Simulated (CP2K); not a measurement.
# C2H2BCl (SMILES C#CBCl) at PM3

What is the vertical singlet–triplet gap of C2H2BCl at PM3? 

The results are computed with CP2K 2026.2.

2 further runs of the same task are left out: 2 set aside as unsound or not needed.

## 1. The structure to begin with

C2H2BCl has 6 atoms, charge 0, and is taken as a singlet. As SMILES, `C#CBCl`. The shape is that of a GFN2-xTB optimisation.

Bond lengths: C1–C2 1.206 Å, C2–B3 1.506 Å, B3–Cl4 1.699 Å, C1–H5 1.052 Å, B3–H6 1.173 Å. Angles: C1–C2–B3 179.2°, C2–B3–Cl4 119.2°, C2–C1–H5 179.5°, C2–B3–H6 121.4°, Cl4–B3–H6 119.4°.

## 2. Energy and forces at PM3

job.inp reads:

```
&FORCE_EVAL
  METHOD QUICKSTEP
  &DFT
    &QS
      METHOD PM3
      EPS_DEFAULT 1.0E-10
      &SE
        &COULOMB
          CUTOFF [angstrom] 50
          RC_RANGE [angstrom] 0
        &END
        &EXCHANGE
          CUTOFF [angstrom] 50
          RC_RANGE [angstrom] 0
        &END
      &END
    &END
    &POISSON
      PERIODIC NONE
      POISSON_SOLVER ANALYTIC
    &END
    &SCF
      SCF_GUESS ATOMIC
      EPS_SCF 1.0E-07
      MAX_SCF 150
      ADDED_MOS 2
      &DIAGONALIZATION
        ALGORITHM STANDARD
      &END
      &MIXING
        METHOD DIRECT_P_MIXING
        ALPHA 0.4
      &END
    &END
    &PRINT
      &MOMENTS
        PERIODIC F
        REFERENCE COM
        MAX_MOMENT 1
      &END
      &MO ON
        ENERGIES T
        OCCUPATION_NUMBERS T
        NDIGITS 6
        &EACH
          QS_SCF 0
        &END
        ADD_LAST NUMERIC
      &END
      &HIRSHFELD OFF
      &END
    &END
  &END
  ! structure
  &SUBSYS
    ! box in angstrom
    &CELL
      ABC 13.7 16.2 15.4
      PERIODIC NONE
    &END
    &COORD
      UNIT bohr
      C      0.1289549     2.4006136    -1.9047683
      C      0.1172386     0.6782038    -0.4136422
      B      0.0885148    -1.4986095     1.4206016
      Cl    -1.8950929    -3.9672532     0.8912704
      H      0.1514615     3.9128102    -3.1954135
      H      1.4089042    -1.5257649     3.2019519
    &END
    &TOPOLOGY
      &CENTER_COORDINATES
      &END
    &END
  &END
  &PRINT
    &FORCES ON
    &END
  &END
&END

&GLOBAL
  PROJECT job
  RUN_TYPE ENERGY_FORCE
  PRINT_LEVEL MEDIUM
&END
```

On the command line:

```bash
$ OMP_NUM_THREADS=1 cp2k.psmp -i job.inp -o job.out
```

Standard output:

```text
CP2K| version string:                                       CP2K version 2026.2
[...]
 GLOBAL| Method name                                                        CP2K
[...]
 GLOBAL| Run type                                                   ENERGY_FORCE
[...]
                             - Atoms:                                          6
[...]
                             - Spherical basis functions:                     18
[...]
 Number of electrons:                                                         20
[...]
     1 P_Mix/Diag. 0.40E+00    0.0     0.97325295       -19.1700253557 -1.92E+01
[...]
    19 DIIS/Diag.  0.68E-07    0.0     0.00000009       -23.5869353551 -2.34E-13
  *** SCF run converged in    19 steps ***
  Core-core repulsion energy [eV]:                            869.12394126236961
  Core Hamiltonian energy [eV]:                              -969.26273153562011
  Two-electron integral energy [eV]:                        -1083.38872334778421
  Electronic energy [eV]:                                   -1510.95709320951232
  Total energy [eV]:                                         -641.83315194714260
  Atomic reference energy [eV]:                               642.39258589417670
  Heat of formation [kcal/mol]:                                12.90085431650109
[...]
 SE_DIPOLE| Moment [Debye]         -1.04143179      -1.69041276       0.07429858
 SE_DIPOLE| Derivative [a.u.]       0.00000000       0.00000000       0.00000000
 ENERGY| Total FORCE_EVAL ( QS ) energy [hartree]            -23.586935355090368
 FORCES| Atomic forces [hartree/bohr]
 FORCES|   Atom     x               y               z               |f|
 FORCES|      1  5.59209571E-04 -2.49682397E-02  2.29448203E-02   3.39144584E-02
 FORCES|      2 -1.11890075E-03  1.39177202E-02 -1.43324242E-02   2.00093293E-02
 FORCES|      3 -9.91357195E-03 -1.51269779E-03 -1.17777701E-02   1.54687760E-02
 FORCES|      4  4.23011811E-03  5.77984480E-03  7.25699884E-04   7.19910727E-03
 FORCES|      5 -2.01015550E-04  7.03204185E-03 -6.41206531E-03   9.51864494E-03
 FORCES|      6  6.44416057E-03 -2.48669396E-04  8.85173942E-03   1.09518187E-02
 FORCES| Sum    -9.71445147E-17 -1.80411242E-16  1.11022302E-16
 FORCES| Total atomic force                                       2.33047687E-16
[...]
```

It took 0.26 s on 1 thread of Arm Neoverse V1, shared host.

## 3. The triplet

gas.inp reads:

```
&GLOBAL
 PROJECT_NAME gas
 RUN_TYPE ENERGY_FORCE
 PRINT_LEVEL MEDIUM
&END

&FORCE_EVAL
 METHOD QS
 &DFT
  MULTIPLICITY 3
  UKS T
  &QS
   METHOD PM3
   EPS_DEFAULT 1.0E-10
   &SE
    &COULOMB
     CUTOFF [angstrom] 50
     RC_RANGE [angstrom] 0
    &END
    &EXCHANGE
     CUTOFF [angstrom] 50
     RC_RANGE [angstrom] 0
    &END
   &END
  &END
  &POISSON
   PERIODIC NONE
   POISSON_SOLVER ANALYTIC
  &END
  &SCF
   SCF_GUESS ATOMIC
   EPS_SCF 1.0E-07
   MAX_SCF 100
   ADDED_MOS 2
   &DIAGONALIZATION
    ALGORITHM STANDARD
   &END
   &MIXING
    METHOD DIRECT_P_MIXING
    ALPHA 0.4
   &END
  &END
  &PRINT
   &MOMENTS
    PERIODIC F
    REFERENCE COM
    MAX_MOMENT 1
   &END
   &MO ON
    ENERGIES T
    OCCUPATION_NUMBERS T
    NDIGITS 6
    &EACH
     QS_SCF 0
    &END
    ADD_LAST NUMERIC
   &END
   &HIRSHFELD OFF
   &END
  &END
 &END
 &SUBSYS
  &CELL
   ABC 13.7 16.2 15.4
   PERIODIC NONE
  &END
  &COORD
   UNIT bohr
   C      0.1289549     2.4006136    -1.9047683
   C      0.1172386     0.6782038    -0.4136422
   B      0.0885148    -1.4986095     1.4206016
   Cl    -1.8950929    -3.9672532     0.8912704
   H      0.1514615     3.9128102    -3.1954135
   H      1.4089042    -1.5257649     3.2019519
  &END
  &TOPOLOGY
   &CENTER_COORDINATES
   &END
  &END
 &END
 &PRINT
  &FORCES ON
  &END
 &END
&END
```

On the command line:

```bash
$ OMP_NUM_THREADS=1 cp2k.psmp gas.inp > gas.out
```

Standard output:

```text
CP2K| version string:                                       CP2K version 2026.2
[...]
 GLOBAL| Method name                                                        CP2K
[...]
 GLOBAL| Run type                                                   ENERGY_FORCE
[...]
                             - Atoms:                                          6
[...]
                             - Spherical basis functions:                     18
[...]
 Number of electrons:                                                         11
[...]
     1 P_Mix/Diag. 0.40E+00    0.0     0.42429083       -19.1700253557 -1.92E+01
[...]
    42 DIIS/Diag.  0.17E-06    0.0     0.00000010       -23.4556473765 -4.83E-13
  *** SCF run converged in    42 steps ***
  Core-core repulsion energy [eV]:                            869.12394126236961
  Core Hamiltonian energy [eV]:                              -948.96774466517559
  Two-electron integral energy [eV]:                        -1116.83364192609906
  Electronic energy [eV]:                                   -1507.38456562822489
  Total energy [eV]:                                         -638.26062436585539
  Atomic reference energy [eV]:                               642.39258589417670
  Heat of formation [kcal/mol]:                                95.28530401285661
[...]
 SE_DIPOLE| Moment [Debye]          1.77260834       2.60943517       0.13579032
 SE_DIPOLE| Derivative [a.u.]       0.00000000       0.00000000       0.00000000
 ENERGY| Total FORCE_EVAL ( QS ) energy [hartree]            -23.455647376495968
 FORCES| Atomic forces [hartree/bohr]
 FORCES|   Atom     x               y               z               |f|
 FORCES|      1  5.53008234E-04 -1.19365401E-02  1.14867174E-02   1.65750259E-02
 FORCES|      2  3.86369123E-03 -1.59689304E-02  1.82237375E-02   2.45364924E-02
 FORCES|      3 -4.46485550E-02 -7.61138018E-03 -5.28359084E-02   6.95920958E-02
 FORCES|      4  3.08864785E-02  3.19047156E-02  1.38601505E-02   4.65186973E-02
 FORCES|      5 -2.53081589E-04  6.24505131E-03 -5.77590139E-03   8.51033213E-03
 FORCES|      6  9.59845869E-03 -2.63291614E-03  1.50412044E-02   1.80360885E-02
 FORCES| Sum    -2.32452946E-16  5.30825384E-16  1.38777878E-16
 FORCES| Total atomic force                                       5.95876883E-16
[...]
```

Run time: 0.34 s. Hardware: 1 thread of Arm Neoverse V1, shared host.

## 4. What came out

At PM3:

| quantity | value |
| --- | --- |
| singlet: total energy | -23.58694 Eh |
| singlet: dipole moment | 1.99 D |
| singlet: HOMO energy | -10.85 eV |
| singlet: LUMO energy | -0.54 eV |
| singlet: HOMO–LUMO gap | 10.31 eV |
| singlet: heat of formation at this unrelaxed shape | 12.9 kcal/mol |
| singlet: largest force on an atom | 1.744 eV/Å |
| triplet: total energy | -23.45565 Eh |
| triplet: dipole moment | 3.16 D |
| triplet: HOMO energy (highest over α and β) | -7.59 eV |
| triplet: LUMO energy (lowest over α and β) | -4.23 eV |
| triplet: heat of formation at this unrelaxed shape | 95.3 kcal/mol |
| triplet: largest force on an atom | 3.579 eV/Å |
| vertical energy of the triplet above the singlet | 3.573 eV |

In words: At this shape the triplet lies 3.57 eV (345 kJ/mol) above the singlet. The largest force (singlet) is 1.74 eV/Å: the shape isn't a stationary point for this species at this level.
